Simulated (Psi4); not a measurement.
# GeH3Br (SMILES [GeH3][Br]) at MP3/aug-cc-pVDZ

Aim: the vertical electron affinity of GeH3Br at MP3/aug-cc-pVDZ, from 2 runs. Input form: a Python script.

The results are computed with Psi4 1.11.

3 further runs of the same task are left out: 3 set aside as unsound or not needed.

## (1) The structure to begin with

GeH3Br has 5 atoms, charge 0, and is taken as a singlet. As SMILES, `[GeH3][Br]`. The coordinates come from a PBE0-D4/def2-TZVP relaxation.

Bond lengths: Ge1–Br2 2.309 Å, Ge1–H3 1.532 Å, Ge1–H4 1.532 Å, Ge1–H5 1.532 Å. Angles: Br2–Ge1–H3 107.2°, Br2–Ge1–H4 107.2°, Br2–Ge1–H5 107.2°, H3–Ge1–H4 111.7°, H3–Ge1–H5 111.7°, H4–Ge1–H5 111.7°.

## (2) A single-point energy at MP3/aug-cc-pVDZ

Contents of calc.py:

```python
import psi4

psi4.set_memory(1600000000)
psi4.set_num_threads(1)
psi4.set_output_file('output.dat', False)

geom = psi4.geometry("""
0 1
Ge     0.26274752     0.02587035    -0.24405813
Br    -2.92614642    -0.28816434     2.71793639
H      0.24228179     2.74424138    -1.23795958
H     -0.32546753    -1.88203494    -2.33965102
H      2.74662244    -0.59989356     1.10373234
units bohr
symmetry c1
""")

options = {'basis': 'aug-cc-pVDZ', 'puream': True, 'e_convergence': 1e-09, 'd_convergence': 1e-08, 'scf_type': 'pk', 'num_frozen_docc': 18, 'mp_type': 'conv'}
psi4.set_options(options)

e, wfn = psi4.energy("mp3", molecule=geom, return_wfn=True)
print(f'mp3 energy: {e:.10f} Eh')
for k, v in sorted(psi4.core.scalar_variables().items()):
    print(f'{k:45s} {v:18.10f}')
```

The run is started by

```bash
$ python calc.py
```

output.dat:

```text
[...]
  Running in c1 symmetry.
[...]
  Nuclear repulsion =  308.239791722628468
[...]
  Multiplicity = 1
[...]
  Nalpha       = 35
  Nbeta        = 35
[...]
    Number of basis functions: 99
[...]
   @RHF iter   1: -4648.83747543521440   -5.22730e+00   1.23589e-02 ADIIS/DIIS
[...]
   @RHF iter  11: -4649.50582610042511   -1.54614e-11   1.66913e-09 DIIS
[...]
    Orbital Energies [Eh]
    ---------------------
    Doubly Occupied:
       1A   -490.057587     2A   -405.331478     3A    -65.194380
       4A    -58.550923     5A    -58.550007     6A    -58.550007
       7A    -52.232432     8A    -46.321989     9A    -46.320965
      10A    -46.320965    11A     -9.845521    12A     -7.457154
      13A     -7.450888    14A     -7.450888    15A     -7.250668
      16A     -5.227577    17A     -5.224137    18A     -5.224137
      19A     -3.193343    20A     -3.190658    21A     -3.190658
      22A     -3.183706    23A     -3.183706    24A     -1.695688
      25A     -1.692745    26A     -1.692745    27A     -1.687939
      28A     -1.687939    29A     -1.006928    30A     -0.739772
      31A     -0.510474    32A     -0.510471    33A     -0.476078
      34A     -0.411317    35A     -0.411316
[...]
  @RHF Final Energy: -4649.50582610042511
   => Energetics <=
    Nuclear Repulsion Energy =            308.2397917226284676
    One-Electron Energy =               -7093.4368623692171241
    Two-Electron Energy =                2135.6912445461634888
    Total Energy =                      -4649.5058261004251108
[...]
 Multipole Moments:
 ------------------------------------------------------------------------------------
     Multipole            Electronic (a.u.)      Nuclear  (a.u.)        Total (a.u.)
 ------------------------------------------------------------------------------------
 L = 1.  Multiply by 2.5417464519 to convert [e a0] to [Debye]
 Dipole X            :         -1.8099046            2.4397590            0.6298544
 Dipole Y            :         -0.1782658            0.2402820            0.0620163
 Dipole Z            :          1.6810749           -2.2661274           -0.5850525
 Magnitude           :                                                    0.8618869
[...]
	SCS-MP2 Total Energy (a.u.)        : -4649.77097176093594
	SOS-MP2 Total Energy (a.u.)        : -4649.76935578388930
[...]
	SOS-PI-MP2 Total Energy (a.u.)     : -4649.78962729800242
[...]
	MP2 Total Energy (a.u.)            : -4649.77420371502922
[...]
	SCS-MP3 Total Energy (a.u.)        : -4649.77756416508237
[...]
	MP3 Total Energy (a.u.)            : -4649.80057333161585
[...]
```

Run time: 24 s. Hardware: 1 thread of AMD EPYC 9R45 (Zen 5), shared host; peak memory 0.71 GiB.

## (3) The doublet anion at the same level

Contents of brgeh3.xyz:

```xyz
5
BrGeH3
Ge     0.139040     0.013690    -0.129150
Br    -1.548450    -0.152490     1.438270
H      0.128210     1.452190    -0.655100
H     -0.172230    -0.995930    -1.238090
H      1.453450    -0.317450     0.584070
```

Contents of run.py:

```python
import psi4

psi4.set_memory('1600 MB')
psi4.set_num_threads(1)
psi4.set_output_file('brgeh3.out', False)

with open('brgeh3.xyz') as f:
    atoms = ''.join(f.readlines()[2:])
molecule = psi4.geometry('-1 2\n' + atoms + 'symmetry c1\nno_reorient\nno_com')

options = {'basis': 'aug-cc-pVDZ', 'reference': 'uhf', 'puream': True, 'e_convergence': 1e-09, 'd_convergence': 1e-08, 'scf_type': 'pk', 'num_frozen_docc': 18, 'maxiter': 100, 'mp_type': 'conv'}
psi4.set_options(options)

e = psi4.energy('mp3', molecule=molecule)
print('E =', round(e, 9))
for k, v in sorted(psi4.core.scalar_variables().items()):
    print(f'{k:45s} {v:18.10f}')
```

The run is started by

```bash
$ python run.py
```

brgeh3.out:

```text
[...]
  Running in c1 symmetry.
[...]
  Nuclear repulsion =  308.239791612825002
[...]
  Multiplicity = 2
[...]
  Nalpha       = 36
  Nbeta        = 35
[...]
    Number of basis functions: 99
[...]
   @UHF iter   1: -4648.52633322873498   -4.91616e+00   1.34750e-02 ADIIS/DIIS
[...]
   @UHF iter  16: -4649.47472595322506   -1.81899e-11   7.58443e-09 DIIS
[...]
   @S^2 Observed:                7.508421488E-01
[...]
    Orbital Energies [Eh]
    ---------------------
    Alpha Occupied:
       1A   -489.933713     2A   -405.186365     3A    -65.070741
       4A    -58.427278     5A    -58.426400     6A    -58.426400
       7A    -52.087995     8A    -46.177289     9A    -46.175967
      10A    -46.175967    11A     -9.722243    12A     -7.333604
      13A     -7.327894    14A     -7.327894    15A     -7.107304
      16A     -5.083648    17A     -5.079591    18A     -5.079591
      19A     -3.069415    20A     -3.067041    21A     -3.067041
      22A     -3.061070    23A     -3.061070    24A     -1.552205
      25A     -1.548483    26A     -1.548483    27A     -1.543257
      28A     -1.543257    29A     -0.886434    30A     -0.604227
      31A     -0.371855    32A     -0.371852    33A     -0.352883
      34A     -0.288946    35A     -0.288945    36A      0.028349
[...]
  @UHF Final Energy: -4649.47472595322506
   => Energetics <=
    Nuclear Repulsion Energy =            308.2397916128250017
    One-Electron Energy =               -7102.7307236964734329
    Two-Electron Energy =                2145.0162061304240524
    Total Energy =                      -4649.4747259532250609
  UHF NO Occupations:
  HONO-2 :   34  A 1.9998910
  HONO-1 :   35  A 1.9998419
[...]
 Multipole Moments:
 ------------------------------------------------------------------------------------
     Multipole            Electronic (a.u.)      Nuclear  (a.u.)        Total (a.u.)
 ------------------------------------------------------------------------------------
 L = 1.  Multiply by 2.5417464519 to convert [e a0] to [Debye]
 Dipole X            :         89.6892018          -91.3437673           -1.6545655
 Dipole Y            :          8.8326793           -8.9955877           -0.1629084
 Dipole Z            :        -83.3071609           84.8440354            1.5368745
 Magnitude           :                                                    2.2640913
[...]
	SCS-MP2 Total Energy (a.u.)        : -4649.74661422399276
	SOS-MP2 Total Energy (a.u.)        : -4649.74389682589663
[...]
	SOS-PI-MP2 Total Energy (a.u.)     : -4649.76460227764073
[...]
	MP2 Total Energy (a.u.)            : -4649.75204902018595
[...]
	SCS-MP3 Total Energy (a.u.)        : -4649.75321217933833
[...]
	MP3 Total Energy (a.u.)            : -4649.77844084156914
[...]
```

Wall time 29 s (1 thread of AMD EPYC 9R45 (Zen 5), shared host); peak memory 0.72 GiB.

## (4) Summary of results

Level: MP3/aug-cc-pVDZ, 18 core orbitals frozen.

```
                                                                 quantity           value
                                             singlet GeH3Br: total energy  -4649.80057 Eh
                      singlet GeH3Br: HOMO energy (Hartree–Fock orbitals)       -11.19 eV
                      singlet GeH3Br: LUMO energy (Hartree–Fock orbitals)         0.91 eV
                    singlet GeH3Br: HOMO–LUMO gap (Hartree–Fock orbitals)        12.11 eV
             singlet GeH3Br: correlation energy (18 core orbitals frozen)      -294.7 mEh
                                              doublet anion: total energy  -4649.77844 Eh
doublet anion: HOMO energy (Hartree–Fock orbitals) (highest over α and β)         0.77 eV
 doublet anion: LUMO energy (Hartree–Fock orbitals) (lowest over α and β)         3.91 eV
              doublet anion: correlation energy (18 core orbitals frozen)      -303.7 mEh
                         doublet anion: ⟨S²⟩ of the reference determinant           0.751
                        vertical electron affinity (to the doublet anion)       -0.602 eV
```

What this shows: The anion lies 0.60 eV (13.9 kcal/mol) above the neutral: the electron isn't bound at this level, and such a value depends on the basis. The HOMO (doublet anion) lies at positive energy, 0.77 eV: the electron is unbound at this level or held by a compact basis; values depend on the basis.
